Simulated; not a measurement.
# C₇H₈O: geometry at several levels, part 3 of 3

Wanted for C₇H₈O: geometry at several levels.

Gaussian bases.

## (5) Relaxation, LDA/def2-SVP

input.yaml

```yaml
crystal:
  periodic: [false, false, false]
  atoms:
    - { symbol: O, position_ang: [-2.81163808, 0.20161652, 0.03147143] }
    - { symbol: C, position_ang: [-1.82252384, -0.70257855, 0.48435465] }
    - { symbol: C, position_ang: [-0.40008349, -0.24735087, 0.21435381] }
    - { symbol: C, position_ang: [0.64462986, -1.17946557, 0.06504726] }
    - { symbol: C, position_ang: [1.96172476, -0.74856704, -0.15269723] }
    - { symbol: C, position_ang: [2.24970311, 0.62361404, -0.23245965] }
    - { symbol: C, position_ang: [1.21277853, 1.55964386, -0.09213606] }
    - { symbol: C, position_ang: [-0.10260516, 1.12679973, 0.13124318] }
    - { symbol: H, position_ang: [-2.64951202, 0.34102732, -0.92112757] }
    - { symbol: H, position_ang: [-1.97896511, -0.79130694, 1.58215645] }
    - { symbol: H, position_ang: [-1.96356715, -1.73201089, 0.06982823] }
    - { symbol: H, position_ang: [0.42094852, -2.25785377, 0.1147083] }
    - { symbol: H, position_ang: [2.76782138, -1.48894023, -0.27109948] }
    - { symbol: H, position_ang: [3.28208093, 0.96268651, -0.40819609] }
    - { symbol: H, position_ang: [1.43119966, 2.63703015, -0.15473261] }
    - { symbol: H, position_ang: [-0.92452191, 1.85029574, 0.24355537] }
basis:
  gaussian: { orbitals: def2-SVP }
hamiltonian:
  xc: lda
relax:
  f_tol: 0.004
  max_steps: 150
```

Launch:

```bash
$ dft run input.yaml --threads 4 --pin off --max-ram 10240MiB --backend cpu --events-out ev --progress --plain --runs-dir out
```

Standard output:

```text
Warning: RAYON_NUM_THREADS=4 ignored (pool sized by the plan → 4); use --threads N
The last accepted step is kept in <dir> (removed where the run ends without a failure and the disk answers)
Engine: dft, aarch64-unknown-linux-gnu
Functional definition: SPW92
  exchange = slater_x
  correlation = pw_c
1713 factors; their error is unknown
mean field evaluation 1: about -9332.5621 eV, gradient 7.2e1 eV
mean field evaluation 2: about -9318.4390 eV, gradient 1.1e2 eV
mean field evaluation 4: about -9346.3223 eV, gradient 7.7e0 eV
mean field evaluation 8: about -9346.4445 eV, gradient 1.7e-1 eV
mean field evaluation 16: about -9346.3491 eV, gradient 3.2e-3 eV
mean field -9346.34913706 eV, -343.4719956041 hartree, gradient 4.7e-5 eV, S^2 0.000000; 0 other end points of the search recorded, 0 dependent functions left out
the calculation of the forces begins
reference -9346.34917018 eV, -343.4719968212 hartree; 29, 29 occupied and 123, 123 virtual orbitals, 1713 factors
relax step   1: F+E_penalty+E_count = -9346.34913706 eV  Δ(F+E_penalty+E_count) = +0.000e0 eV  max|allowed force component| = 6.459e-1 eV/Å  Δτ_max = 0.0000 Å  (31 SCF iters, accepted)
these checks for a lower state are left out or cut short: starts, cluster_reference, orbital_swaps, neighbouring_geometries, increment
1713 factors; their error is unknown
mean field -9346.37845324 eV, -343.4730729537 hartree, gradient 8.3e-6 eV, S^2 0.000000; 0 other end points of the search recorded, 0 dependent functions left out
the calculation of the forces begins
reference -9346.37848617 eV, -343.4730741639 hartree; 29, 29 occupied and 123, 123 virtual orbitals, 1713 factors
relax step   2: F+E_penalty+E_count = -9346.37845324 eV  Δ(F+E_penalty+E_count) = -2.932e-2 eV  max|allowed force component| = 3.787e-1 eV/Å  Δτ_max = 0.0517 Å  (32 SCF iters, accepted)
these checks for a lower state are left out or cut short: starts, cluster_reference, orbital_swaps, neighbouring_geometries, increment
1713 factors; their error is unknown
mean field evaluation 32: about -9346.3827 eV, gradient 2.2e-3 eV
mean field -9346.38274579 eV, -343.4732307021 hartree, gradient 9.2e-6 eV, S^2 0.000000; 0 other end points of the search recorded, 0 dependent functions left out
the calculation of the forces begins
reference -9346.38277868 eV, -343.4732319107 hartree; 29, 29 occupied and 123, 123 virtual orbitals, 1713 factors
relax step   3: F+E_penalty+E_count = -9346.38274579 eV  Δ(F+E_penalty+E_count) = -4.293e-3 eV  max|allowed force component| = 6.705e-2 eV/Å  Δτ_max = 0.0263 Å  (32 SCF iters, accepted)
these checks for a lower state are left out or cut short: starts, cluster_reference, orbital_swaps, neighbouring_geometries, increment
1713 factors; their error is unknown
mean field -9346.38329927 eV, -343.4732510420 hartree, gradient 8.8e-6 eV, S^2 0.000000; 0 other end points of the search recorded, 0 dependent functions left out
the calculation of the forces begins
reference -9346.38333215 eV, -343.4732522503 hartree; 29, 29 occupied and 123, 123 virtual orbitals, 1713 factors
relax step   4: F+E_penalty+E_count = -9346.38329927 eV  Δ(F+E_penalty+E_count) = -5.535e-4 eV  max|allowed force component| = 2.669e-2 eV/Å  Δτ_max = 0.0204 Å  (31 SCF iters, accepted)
these checks for a lower state are left out or cut short: starts, cluster_reference, orbital_swaps, neighbouring_geometries, increment
1713 factors; their error is unknown
mean field -9346.38365828 eV, -343.4732642355 hartree, gradient 8.4e-6 eV, S^2 0.000000; 0 other end points of the search recorded, 0 dependent functions left out
the calculation of the forces begins
reference -9346.38369118 eV, -343.4732654444 hartree; 29, 29 occupied and 123, 123 virtual orbitals, 1713 factors
relax step   5: F+E_penalty+E_count = -9346.38365828 eV  Δ(F+E_penalty+E_count) = -3.590e-4 eV  max|allowed force component| = 3.152e-2 eV/Å  Δτ_max = 0.0167 Å  (32 SCF iters, accepted)
these checks for a lower state are left out or cut short: starts, cluster_reference, orbital_swaps, neighbouring_geometries, increment
1713 factors; their error is unknown
mean field -9346.38392059 eV, -343.4732738753 hartree, gradient 8.6e-6 eV, S^2 0.000000; 0 other end points of the search recorded, 0 dependent functions left out
the calculation of the forces begins
reference -9346.38395353 eV, -343.4732750857 hartree; 29, 29 occupied and 123, 123 virtual orbitals, 1713 factors
relax step   6: F+E_penalty+E_count = -9346.38392059 eV  Δ(F+E_penalty+E_count) = -2.623e-4 eV  max|allowed force component| = 2.791e-2 eV/Å  Δτ_max = 0.0265 Å  (32 SCF iters, accepted)
these checks for a lower state are left out or cut short: starts, cluster_reference, orbital_swaps, neighbouring_geometries, increment
1713 factors; their error is unknown
mean field -9346.38411765 eV, -343.4732811170 hartree, gradient 8.3e-6 eV, S^2 0.000000; 0 other end points of the search recorded, 0 dependent functions left out
the calculation of the forces begins
reference -9346.38415060 eV, -343.4732823280 hartree; 29, 29 occupied and 123, 123 virtual orbitals, 1713 factors
relax step   7: F+E_penalty+E_count = -9346.38411765 eV  Δ(F+E_penalty+E_count) = -1.971e-4 eV  max|allowed force component| = 1.452e-2 eV/Å  Δτ_max = 0.0220 Å  (32 SCF iters, accepted)
these checks for a lower state are left out or cut short: starts, cluster_reference, orbital_swaps, neighbouring_geometries, increment
1713 factors; their error is unknown
mean field evaluation 64: about -9346.4783 eV, gradient 6.0e-4 eV
mean field -9346.38415200 eV, -343.4732823791 hartree, gradient 8.3e-6 eV, S^2 0.000000; 0 other end points of the search recorded, 0 dependent functions left out
the calculation of the forces begins
reference -9346.38418495 eV, -343.4732835902 hartree; 29, 29 occupied and 123, 123 virtual orbitals, 1713 factors
relax step   8: F+E_penalty+E_count = -9346.38415200 eV  Δ(F+E_penalty+E_count) = -3.434e-5 eV  max|allowed force component| = 8.904e-3 eV/Å  Δτ_max = 0.0067 Å  (32 SCF iters, accepted)
these checks for a lower state are left out or cut short: starts, cluster_reference, orbital_swaps, neighbouring_geometries, increment
1713 factors; their error is unknown
mean field -9346.38416593 eV, -343.4732828913 hartree, gradient 8.3e-6 eV, S^2 0.000000; 0 other end points of the search recorded, 0 dependent functions left out
the calculation of the forces begins
reference -9346.38419889 eV, -343.4732841024 hartree; 29, 29 occupied and 123, 123 virtual orbitals, 1713 factors
relax step   9: F+E_penalty+E_count = -9346.38416593 eV  Δ(F+E_penalty+E_count) = -1.394e-5 eV  max|allowed force component| = 4.170e-3 eV/Å  Δτ_max = 0.0035 Å  (33 SCF iters, accepted)
these checks for a lower state are left out or cut short: starts, cluster_reference, orbital_swaps, neighbouring_geometries, increment
1713 factors; their error is unknown
mean field -9346.38416875 eV, -343.4732829947 hartree, gradient 2.4e-5 eV, S^2 0.000000; 0 other end points of the search recorded, 0 dependent functions left out
the calculation of the forces begins
reference -9346.38420170 eV, -343.4732842058 hartree; 29, 29 occupied and 123, 123 virtual orbitals, 1713 factors
relax step  10: F+E_penalty+E_count = -9346.38416875 eV  Δ(F+E_penalty+E_count) = -2.813e-6 eV  max|allowed force component| = 1.156e-3 eV/Å  Δτ_max = 0.0014 Å  (23 SCF iters, accepted)
1713 factors; their error is unknown
mean field evaluation 96: about -9346.3842 eV, gradient 6.5e-2 eV
mean field -9346.38416875 eV, -343.4732829947 hartree, gradient 2.4e-5 eV, S^2 0.000000; 1 other end points of the search recorded, 0 dependent functions left out
the calculation of the forces begins
reference -9346.38420170 eV, -343.4732842058 hartree; 29, 29 occupied and 123, 123 virtual orbitals, 1713 factors
Total energy: -9346.38420170 eV, -343.4732842058 hartree
Atom 0 at    -2.768220     0.234367     0.100887 Å, force     0.001042     0.000037    -0.000736 eV/Å
Atom 1 at    -1.805409    -0.703303     0.463103 Å, force    -0.001156    -0.000161    -0.000491 eV/Å
Atom 2 at    -0.396787    -0.257215     0.205276 Å, force    -0.000675    -0.000612    -0.000236 eV/Å
Atom 3 at     0.646981    -1.178795     0.085502 Å, force     0.000266     0.000234     0.000971 eV/Å
Atom 4 at     1.952739    -0.744269    -0.125384 Å, force     0.000259    -0.000199     0.000289 eV/Å
Atom 5 at     2.228579     0.619574    -0.228993 Å, force     0.000534    -0.000035     0.000604 eV/Å
Atom 6 at     1.191018     1.543607    -0.118844 Å, force    -0.000408     0.000302    -0.000530 eV/Å
Atom 7 at    -0.113826     1.106461     0.099309 Å, force     0.000922     0.000991    -0.000091 eV/Å
Atom 8 at    -2.622190     0.453818    -0.840380 Å, force    -0.000704    -0.000069     0.000681 eV/Å
Atom 9 at    -1.938470    -0.878873     1.557500 Å, force     0.000144    -0.000041     0.000173 eV/Å
Atom 10 at    -1.963382    -1.705291    -0.019092 Å, force     0.000338     0.000080     0.000291 eV/Å
Atom 11 at     0.425744    -2.260264     0.153121 Å, force    -0.000131    -0.000050    -0.000223 eV/Å
Atom 12 at     2.768886    -1.481355    -0.219944 Å, force    -0.000196    -0.000058    -0.000711 eV/Å
Atom 13 at     3.262621     0.963685    -0.402381 Å, force    -0.000077     0.000020    -0.000106 eV/Å
Atom 14 at     1.402175     2.623997    -0.201333 Å, force     0.000077    -0.000025     0.000220 eV/Å
Atom 15 at    -0.952990     1.818494     0.195924 Å, force    -0.000236    -0.000415    -0.000105 eV/Å
Dipole moment:     0.149485    -0.098059    -0.197274 e Å
```

Wall time 16 s (4 threads of Arm Neoverse V1, shared host); peak memory 0.21 GiB.

Step by step:

```csv
step,energy from step 1 (eV),largest force component (eV/Å)
1,0.0000,0.6459
2,-0.0293,0.3787
3,-0.0336,0.0670
4,-0.0342,0.0267
5,-0.0345,0.0315
6,-0.0348,0.0279
7,-0.0350,0.0145
8,-0.0350,0.0089
9,-0.0350,0.0042
10,-0.0350,0.0012
```

Step 1 is the start.

Before: Bond lengths (14 of 16 bonds, heavy atoms first): O1–C2 1.415 Å, C2–C3 1.518 Å, C3–C4 1.408 Å, C4–C5 1.403 Å, C5–C6 1.404 Å, C6–C7 1.404 Å, C3–C8 1.408 Å, C7–C8 1.403 Å, O1–H9 0.976 Å, C2–H10 1.112 Å, C2–H11 1.119 Å, C4–H12 1.102 Å, C5–H13 1.101 Å, C6–H14 1.101 Å. Angles (14 of 25 angles, heavy atoms first): O1–C2–C3 114.0°, C2–C3–C4 121.0°, C2–C3–C8 120.1°, C4–C3–C8 118.9°, C3–C4–C5 120.6°, C4–C5–C6 120.1°, C5–C6–C7 119.6°, C6–C7–C8 120.2°, C3–C8–C7 120.6°, O1–C2–H10 105.6°, O1–C2–H11 112.4°, C3–C2–H10 109.3°, C3–C2–H11 109.2°, C2–O1–H9 106.7°.

After: Bond lengths (14 of 16 bonds, heavy atoms first): O1–C2 1.392 Å, C2–C3 1.500 Å, C3–C4 1.398 Å, C4–C5 1.392 Å, C5–C6 1.395 Å, C6–C7 1.394 Å, C3–C8 1.397 Å, C7–C8 1.393 Å, O1–H9 0.977 Å, C2–H10 1.116 Å, C2–H11 1.123 Å, C4–H12 1.106 Å, C5–H13 1.104 Å, C6–H14 1.104 Å. Angles (14 of 25 angles, heavy atoms first): O1–C2–C3 113.9°, C2–C3–C4 121.3°, C2–C3–C8 119.6°, C4–C3–C8 119.1°, C3–C4–C5 120.5°, C4–C5–C6 120.1°, C5–C6–C7 119.7°, C6–C7–C8 120.1°, C3–C8–C7 120.5°, O1–C2–H10 106.2°, O1–C2–H11 113.1°, C3–C2–H10 109.1°, C3–C2–H11 108.9°, C2–O1–H9 107.4°.

## (6) Relaxation, PBE-D4/def2-SVP

input.yaml, as its differences from that of step 5:

```diff
@@ -22,3 +22,4 @@
 hamiltonian:
-  xc: lda
+  xc: pbe
+  dispersion: d4
 relax:
```

Launch:

```bash
$ dft run input.yaml --threads 4 --pin off --max-ram 10240MiB --backend cpu --events-out ev --progress --plain --runs-dir out
```

Standard output, cut to the lines that bear on the results:

```text
Warning: RAYON_NUM_THREADS=4 ignored (pool sized by the plan → 4); use --threads N
[...]
[... 1 set-up line as earlier in the session ...]
[...]
1713 factors; their error is unknown
[...]
mean field -9417.54661425 eV, -346.0884546312 hartree, gradient 5.4e-5 eV, S^2 0.000000; 0 other end points of the search recorded, 0 dependent functions left out
[...]
reference -9417.54664961 eV, -346.0884559306 hartree; 29, 29 occupied and 123, 123 virtual orbitals, 1713 factors
[...]
Atom 11 at     0.422890    -2.257545     0.120196 Å, force    -0.000335    -0.000205    -0.001103 eV/Å
Atom 12 at     2.770752    -1.489129    -0.259604 Å, force     0.000345    -0.000167    -0.000220 eV/Å
Atom 13 at     3.284513     0.962215    -0.403996 Å, force    -0.000243    -0.000082    -0.000918 eV/Å
Atom 14 at     1.431892     2.636746    -0.162587 Å, force     0.000106     0.000078     0.000686 eV/Å
Atom 15 at    -0.924524     1.850619     0.231464 Å, force    -0.000469    -0.000414    -0.000879 eV/Å
Dipole moment:     0.158254    -0.108182    -0.185925 e Å
```

It took 21 s on 4 threads of Arm Neoverse V1, shared host; peak memory 0.21 GiB.

Relaxation path:

```
step  E - E(step 1) (eV)  largest force component (eV/Å)
   1              0.0000                          0.0201
   2              0.0000                          0.0116
   3             -0.0001                          0.0073
   4             -0.0001                          0.0168
   5             -0.0001                          0.0022
   6             -0.0001                          0.0034
   7             -0.0001                          0.0036
   8             -0.0001                          0.0026
```

Step 1 is the start. Step 4 was tried and not accepted.

Before: Bond lengths (14 of 16 bonds, heavy atoms first): O1–C2 1.415 Å, C2–C3 1.518 Å, C3–C4 1.408 Å, C4–C5 1.403 Å, C5–C6 1.404 Å, C6–C7 1.404 Å, C3–C8 1.408 Å, C7–C8 1.403 Å, O1–H9 0.976 Å, C2–H10 1.112 Å, C2–H11 1.119 Å, C4–H12 1.102 Å, C5–H13 1.101 Å, C6–H14 1.101 Å. Angles (14 of 25 angles, heavy atoms first): O1–C2–C3 114.0°, C2–C3–C4 121.0°, C2–C3–C8 120.1°, C4–C3–C8 118.9°, C3–C4–C5 120.6°, C4–C5–C6 120.1°, C5–C6–C7 119.6°, C6–C7–C8 120.2°, C3–C8–C7 120.6°, O1–C2–H10 105.6°, O1–C2–H11 112.4°, C3–C2–H10 109.3°, C3–C2–H11 109.2°, C2–O1–H9 106.7°.

After: Bond lengths (14 of 16 bonds, heavy atoms first): O1–C2 1.414 Å, C2–C3 1.518 Å, C3–C4 1.408 Å, C4–C5 1.403 Å, C5–C6 1.404 Å, C6–C7 1.404 Å, C3–C8 1.408 Å, C7–C8 1.403 Å, O1–H9 0.976 Å, C2–H10 1.113 Å, C2–H11 1.119 Å, C4–H12 1.103 Å, C5–H13 1.101 Å, C6–H14 1.101 Å. Angles (14 of 25 angles, heavy atoms first): O1–C2–C3 114.1°, C2–C3–C4 121.0°, C2–C3–C8 120.1°, C4–C3–C8 118.9°, C3–C4–C5 120.7°, C4–C5–C6 120.1°, C5–C6–C7 119.6°, C6–C7–C8 120.2°, C3–C8–C7 120.6°, O1–C2–H10 105.6°, O1–C2–H11 112.5°, C3–C2–H10 109.3°, C3–C2–H11 109.1°, C2–O1–H9 106.8°.

## (7) The levels compared

| level | O1–C2 (Å) | C2–C3 (Å) | C3–C4 (Å) | rotational constants (MHz) | dipole (D) | CPU time |
| --- | --- | --- | --- | --- | --- | --- |
| HF/STO-3G | 1.4349 | 1.5388 | 1.3894 | 4859, 1468.7, 1168.3 | 1.39 | 43 s |
| HF/6-31G* | 1.4016 | 1.5152 | 1.3879 | 4909, 1487.5, 1182 | 1.69 | 94 s |
| LDA/def2-SVP | 1.3919 | 1.4999 | 1.3975 | 4873, 1503.6, 1172 | 1.28 | 58 s |
| PBE-D4/def2-SVP | 1.4142 | 1.5180 | 1.4082 | 4808.2, 1466, 1149.8 | 1.28 | 79 s |

Constants are for the commonest isotopes at the equilibrium geometry; times are CPU times of the relaxations.

## (8) Summary of results

What follows sums up all 3 parts.

| quantity | value |
| --- | --- |
| O1–C2 at PBE-D4/def2-SVP | 1.414 Å |
| C2–C3 at PBE-D4/def2-SVP | 1.518 Å |
| C3–C4 at PBE-D4/def2-SVP | 1.408 Å |

In words: The O–C distance spreads over 0.043 Å, from LDA/def2-SVP (shortest) to HF/STO-3G.
